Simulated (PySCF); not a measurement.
# Ti(OSiMe3)2Cl2: NMR shifts and electronic excitations at several levels of theory, part 2 of 2

PySCF 2.14.0. Atoms count from 0.

## (5) NMR shieldings: B3LYP/pcSseg-2+pcSseg-1

What the job is given:

```
{"job": {"kind": "nmr", "xc": "B3LYP", "basis": {"default": "pcSseg-1", "Ti": "pcSseg-2"}, "pop": false}, "charge": 0, "multiplicity": 1}
Ti    -0.619696    -0.063017    -0.365625
O     -0.561572     0.310519     1.335025
Si    -1.416012     1.216744     2.506331
C     -0.856773     2.987301     2.304207
C     -0.959399     0.504634     4.169928
C     -3.236357     1.018817     2.126264
H     -1.392831     3.657339     2.994792
H     -1.051580     3.325098     1.274381
H      0.222185     3.085143     2.499502
H      0.126673     0.564671     4.337787
H     -1.462826     1.055472     4.980362
H     -1.259526    -0.552352     4.238035
H     -3.462191     1.416783     1.124264
H     -3.532013    -0.041788     2.146506
H     -3.857292     1.562610     2.855914
O      0.962442    -0.358829    -1.030996
Si     1.726262    -1.213825    -2.299228
C      1.778968    -3.005590    -1.776829
C      3.425145    -0.465309    -2.494600
C      0.663750    -0.968094    -3.818666
H      2.218576    -3.636661    -2.565423
H      0.757432    -3.365169    -1.577773
H      2.372590    -3.136246    -0.859148
H      3.997244    -0.542972    -1.557530
H      3.990854    -0.982840    -3.285697
H      3.353919     0.599020    -2.766472
H     -0.339173    -1.394198    -3.656384
H      0.544592     0.102965    -4.045292
H      1.103338    -1.458912    -4.701472
Cl    -1.575777     1.651961    -1.382883
Cl    -1.822372    -1.884004    -0.715819
```

With the program's defaults for keys left out, this is: GIAO B3LYP/pcSseg-1 Ti:pcSseg-2 NMR shielding, non-relativistic, gas phase.

What it wrote:

```text
coarse grid: 118848 points
cycle   1  E = -2738.6965910291  dE =  8.576e-01  |g| = 1.684e+00  |ddm| = 5.059e+00
cycle   2  E = -2722.4733666299  dE =  1.622e+01  |g| = 1.016e+01  |ddm| = 3.645e+00
cycle   3  E = -2738.9243964499  dE = -1.645e+01  |g| = 1.304e+00  |ddm| = 3.164e+00
cycle   4  E = -2739.1901958898  dE = -2.658e-01  |g| = 5.620e-01  |ddm| = 1.070e+00
cycle   5  E = -2739.2491183814  dE = -5.892e-02  |g| = 1.257e-01  |ddm| = 3.736e-01
cycle   6  E = -2739.2522998094  dE = -3.181e-03  |g| = 3.961e-02  |ddm| = 1.223e-01
cycle   7  E = -2739.2526026138  dE = -3.028e-04  |g| = 1.068e-02  |ddm| = 2.358e-02
cycle   8  E = -2739.2526266727  dE = -2.406e-05  |g| = 2.080e-03  |ddm| = 7.690e-03
cycle   9  E = -2739.2526275356  dE = -8.629e-07  |g| = 6.514e-04  |ddm| = 1.863e-03
final grid: 246960 points
cycle  10  E = -2739.2524980265  dE =  3.054e-07  |g| = 1.899e-03  |ddm| = 4.513e-03
cycle  11  E = -2739.2524904383  dE =  7.588e-06  |g| = 6.554e-03  |ddm| = 4.324e-03
cycle  12  E = -2739.2524987395  dE = -8.301e-06  |g| = 3.532e-04  |ddm| = 3.195e-03
cycle  13  E = -2739.2524987654  dE = -2.591e-08  |g| = 8.724e-05  |ddm| = 3.033e-04
cycle  14  E = -2739.2524987669  dE = -1.462e-09  |g| = 1.953e-05  |ddm| = 7.031e-05
cycle  15  E = -2739.2524987669  dE = -6.003e-11  |g| = 1.006e-05  |ddm| = 1.770e-05
converged SCF energy = -2739.2524987669

GIAO shielding tensors (ppm)
atom      isotropic    diamagn.    paramagn.     s11        s22        s33       span
  0 Ti    -468.222    1617.622   -2085.843   -534.562   -529.388   -340.714    193.848
  1 O     -169.513     413.907    -583.420   -486.712   -247.619    225.792    712.504
  2 Si     302.779     883.377    -580.598    287.294    296.050    324.993     37.699
  3 C      179.165     256.035     -76.870    170.248    179.810    187.437     17.189
  4 C      178.858     254.378     -75.520    170.668    178.934    186.972     16.304
  5 C      176.950     256.178     -79.228    168.368    178.483    184.000     15.632
  6 H       31.453      27.170       4.282     27.780     28.765     37.813     10.032
  7 H       30.471      35.280      -4.810     26.043     28.774     36.594     10.551
  8 H       31.140      33.761      -2.621     27.699     28.312     37.410      9.712
  9 H       31.170      32.888      -1.718     27.370     28.773     37.367      9.997
 10 H       31.503      25.893       5.609     27.736     28.924     37.847     10.111
 11 H       31.043      32.299      -1.256     27.238     28.986     36.907      9.669
 12 H       30.360      34.450      -4.090     26.438     28.181     36.459     10.021
 13 H       30.674      33.040      -2.366     27.607     27.888     36.529      8.922
 14 H       31.324      26.663       4.660     27.718     28.577     37.675      9.957
 15 O     -168.914     414.095    -583.009   -486.595   -245.772    225.624    712.220
 16 Si     302.920     883.420    -580.501    287.570    296.460    324.729     37.159
 17 C      179.724     255.828     -76.104    170.996    179.996    188.180     17.184
 18 C      178.861     254.530     -75.670    170.628    179.017    186.937     16.309
 19 C      176.896     256.147     -79.251    168.623    178.136    183.929     15.306
 20 H       31.461      26.941       4.520     27.787     28.771     37.824     10.037
 21 H       30.336      34.954      -4.617     25.839     28.512     36.658     10.819
 22 H       31.165      33.594      -2.429     27.700     28.302     37.494      9.795
 23 H       31.163      33.047      -1.883     27.397     28.749     37.345      9.948
 24 H       31.504      25.990       5.514     27.722     28.918     37.871     10.149
 25 H       31.062      32.602      -1.540     27.275     28.999     36.912      9.637
 26 H       30.496      34.260      -3.764     26.769     28.384     36.335      9.565
 27 H       30.655      33.357      -2.702     27.634     27.826     36.505      8.871
 28 H       31.314      26.648       4.666     27.698     28.566     37.677      9.979
 29 Cl     359.652    1156.597    -796.944   -126.710    227.324    978.343   1105.052
 30 Cl     358.464    1156.438    -797.974   -133.980    233.203    976.169   1110.150
```

Run time: 81 s. Hardware: 2 threads of AMD EPYC 9R45, shared host; peak memory 3.3 GiB.

Key values: δ C3 0.8, Ti0 -533, O1 503.3, Si2 35.0, H6 0.37 ppm (means over like atoms).

## (6) NMR shieldings: PBE/pcSseg-2+pcSseg-1

Same as in step 5 but for these lines:

```diff
@@ -1,2 +1,2 @@
-{"job": {"kind": "nmr", "xc": "B3LYP", "basis": {"default": "pcSseg-1", "Ti": "pcSseg-2"}, "pop": false}, "charge": 0, "multiplicity": 1}
+{"job": {"kind": "nmr", "xc": "PBE", "basis": {"default": "pcSseg-1", "Ti": "pcSseg-2"}, "pop": false}, "charge": 0, "multiplicity": 1}
 Ti    -0.619696    -0.063017    -0.365625
```

With the program's defaults for keys left out, this is: GIAO PBE/pcSseg-1 Ti:pcSseg-2 NMR shielding, non-relativistic, gas phase.

What it wrote:

```text
coarse grid: 118848 points
cycle   1  E = -2737.1511739648  dE =  7.837e-01  |g| = 1.752e+00  |ddm| = 5.175e+00
cycle   2  E = -2719.2145637401  dE =  1.794e+01  |g| = 1.016e+01  |ddm| = 4.138e+00
cycle   3  E = -2737.1058026355  dE = -1.789e+01  |g| = 1.746e+00  |ddm| = 3.556e+00
cycle   4  E = -2737.2397729224  dE = -1.340e-01  |g| = 1.727e+00  |ddm| = 1.977e+00
cycle   5  E = -2737.7510689327  dE = -5.113e-01  |g| = 2.916e-01  |ddm| = 8.749e-01
cycle   6  E = -2737.7650933001  dE = -1.402e-02  |g| = 1.251e-01  |ddm| = 2.577e-01
cycle   7  E = -2737.7684237785  dE = -3.330e-03  |g| = 3.426e-02  |ddm| = 9.194e-02
cycle   8  E = -2737.7686532494  dE = -2.295e-04  |g| = 7.140e-03  |ddm| = 2.890e-02
cycle   9  E = -2737.7686636708  dE = -1.042e-05  |g| = 2.500e-03  |ddm| = 6.708e-03
cycle  10  E = -2737.7686645336  dE = -8.628e-07  |g| = 1.800e-03  |ddm| = 2.490e-03
final grid: 246960 points
cycle  11  E = -2737.7685619482  dE =  6.929e-06  |g| = 6.284e-03  |ddm| = 6.764e-03
cycle  12  E = -2737.7684641535  dE =  9.779e-05  |g| = 2.288e-02  |ddm| = 1.659e-02
cycle  13  E = -2737.7685678237  dE = -1.037e-04  |g| = 3.425e-03  |ddm| = 1.304e-02
cycle  14  E = -2737.7685699799  dE = -2.156e-06  |g| = 2.496e-04  |ddm| = 1.568e-03
cycle  15  E = -2737.7685699953  dE = -1.546e-08  |g| = 8.062e-05  |ddm| = 2.570e-04
cycle  16  E = -2737.7685699967  dE = -1.370e-09  |g| = 1.606e-05  |ddm| = 6.640e-05
cycle  17  E = -2737.7685699968  dE = -4.729e-11  |g| = 5.589e-06  |ddm| = 1.587e-05
converged SCF energy = -2737.7685699968

GIAO shielding tensors (ppm)
atom      isotropic    diamagn.    paramagn.     s11        s22        s33       span
  0 Ti    -521.169    1618.973   -2140.142   -598.945   -572.547   -392.015    206.930
  1 O     -157.249     411.193    -568.442   -439.491   -223.524    191.268    630.758
  2 Si     294.637     884.496    -589.859    275.806    283.896    324.209     48.403
  3 C      179.700     256.441     -76.741    169.977    180.304    188.819     18.843
  4 C      179.443     255.077     -75.634    170.612    179.439    188.277     17.665
  5 C      177.276     256.544     -79.267    167.896    178.904    185.029     17.133
  6 H       31.248      27.379       3.869     27.580     28.591     37.575      9.994
  7 H       30.228      34.893      -4.665     25.797     28.557     36.330     10.533
  8 H       30.931      33.495      -2.564     27.493     28.135     37.166      9.673
  9 H       30.959      32.669      -1.710     27.184     28.559     37.133      9.949
 10 H       31.297      26.123       5.173     27.538     28.735     37.616     10.079
 11 H       30.821      32.112      -1.291     27.030     28.769     36.664      9.634
 12 H       30.123      34.067      -3.944     26.200     27.997     36.171      9.971
 13 H       30.455      32.763      -2.309     27.405     27.712     36.248      8.844
 14 H       31.127      26.883       4.243     27.526     28.402     37.452      9.926
 15 O     -156.663     411.356    -568.020   -439.247   -221.819    191.076    630.322
 16 Si     294.809     884.536    -589.727    276.155    284.315    323.958     47.803
 17 C      180.311     256.250     -75.940    170.790    180.510    189.632     18.842
 18 C      179.453     255.218     -75.765    170.586    179.529    188.245     17.659
 19 C      177.252     256.524     -79.272    168.202    178.561    184.993     16.791
 20 H       31.259      27.155       4.104     27.589     28.602     37.586      9.998
 21 H       30.090      34.584      -4.494     25.583     28.293     36.393     10.810
 22 H       30.961      33.330      -2.369     27.492     28.127     37.264      9.772
 23 H       30.953      32.823      -1.870     27.211     28.535     37.113      9.902
 24 H       31.298      26.217       5.081     27.523     28.729     37.641     10.118
 25 H       30.841      32.404      -1.564     27.068     28.784     36.670      9.601
 26 H       30.263      33.883      -3.621     26.531     28.203     36.055      9.524
 27 H       30.437      33.067      -2.630     27.439     27.643     36.230      8.792
 28 H       31.117      26.870       4.248     27.507     28.393     37.452      9.945
 29 Cl     355.386    1155.969    -800.582   -108.358    245.167    929.350   1037.707
 30 Cl     354.131    1155.819    -801.688   -115.756    251.707    926.442   1042.198
```

Run time: 90 s. Hardware: 2 threads of AMD EPYC 9R45, shared host; peak memory 3.3 GiB.

In short: δ C3 1.1, Ti0 -466, O1 491.6, Si2 39.9, H6 0.40 ppm (means over like atoms).

## (7) Side by side: NMR shifts

Shifts (ppm), means over like atoms, with basis size and wall time:

```
                    run   C3    H6   Ti0     O1   Si2  Cl29  functions     time
 PBE0/pcSseg-2+pcSseg-1  1.1  0.38  -526  494.0  38.2   546        395  1.9 min
B3LYP/pcSseg-2+pcSseg-1  0.8  0.37  -533  503.3  35.0   571        395     81 s
  PBE/pcSseg-2+pcSseg-1  1.1  0.40  -466  491.6  39.9   579        395     90 s
```

## (8) What came out

What follows sums up all 2 parts.

| quantity | value |
| --- | --- |
| point group | C1 |
| rotational constants (main isotopes) | 0.64, 0.23, 0.22 GHz |
| ¹³C shifts against TMS (PBE0/pcSseg-2+pcSseg-1, means over atoms taken as alike) | 1.1 ppm |
| ¹H shifts against TMS (PBE0/pcSseg-2+pcSseg-1, means over atoms taken as alike) | 0.38 ppm |
| ⁴⁹Ti shifts against TiCl4 (PBE0/pcSseg-2+pcSseg-1) | -526 ppm |
| ¹⁷O shifts against H2O (PBE0/pcSseg-2+pcSseg-1, means over atoms taken as alike) | 494.0 ppm |
| ²⁹Si shifts against TMS (PBE0/pcSseg-2+pcSseg-1, means over atoms taken as alike) | 38.2 ppm |
| ³⁵Cl shifts against HCl (PBE0/pcSseg-2+pcSseg-1, means over atoms taken as alike) | 546 ppm |
| potential on the surface of density 0.002 e/bohr³, 1st and 99th percentile | -0.74 V and 0.94 V |
| lowest singlet (wB97X-D/def2-SVPD) | 4.96 eV (250 nm), f = 0.000 |
| brightest single state of those computed | state 4, 5.39 eV, f = 0.022 |
| lowest triplet | 4.74 eV |
| range of the shift of Ti0 | -533 to -466 ppm |

In words: Single values in the summary come from the first sound run of each kind (PBE0/pcSseg-2+pcSseg-1; wB97X-D/def2-SVPD), which need not be the best level. The start of the PBE0/def2-SVP relaxation was shaken at random by about 0.03 Å, so part of the energy gained, and of the first lengths quoted, undoes that. Over 40 steps the energy fell by 1.828 eV; of the close pairs, Ti0–Si16 changed most, 2.908 to 3.251 Å. No frequency check was run at this level, so the end point may be a saddle. At PBE0/pcSseg-2+pcSseg-1: The largest span, 1064 ppm, is at Cl29, Cl30, where the paramagnetic term is -759 ppm. By nearest atom (PBE0/pcSseg-2+pcSseg-1), the HOMO sits on C5, C19 about 13 % each; O1, O15 about 13 % each and the LUMO on Ti0 77 %; Cl29, Cl30 about 8 % each. The lowest singlet, at 4.96 eV, is HOMO−1→LUMO 0.64, HOMO−5→LUMO 0.34 and is dark; of the 15 states computed, the strongest absorption comes from state 4 at 5.39 eV. The lowest triplet lies 0.22 eV below the lowest singlet (triplets in Tamm-Dancoff, singlets in full TDDFT). Across the 3 runs the shift of Ti0 moves most, between -533 (B3LYP/pcSseg-2+pcSseg-1) and -466 ppm (PBE/pcSseg-2+pcSseg-1). The geometry optimisation behind these runs did not converge, so the values belong to an unrelaxed structure.
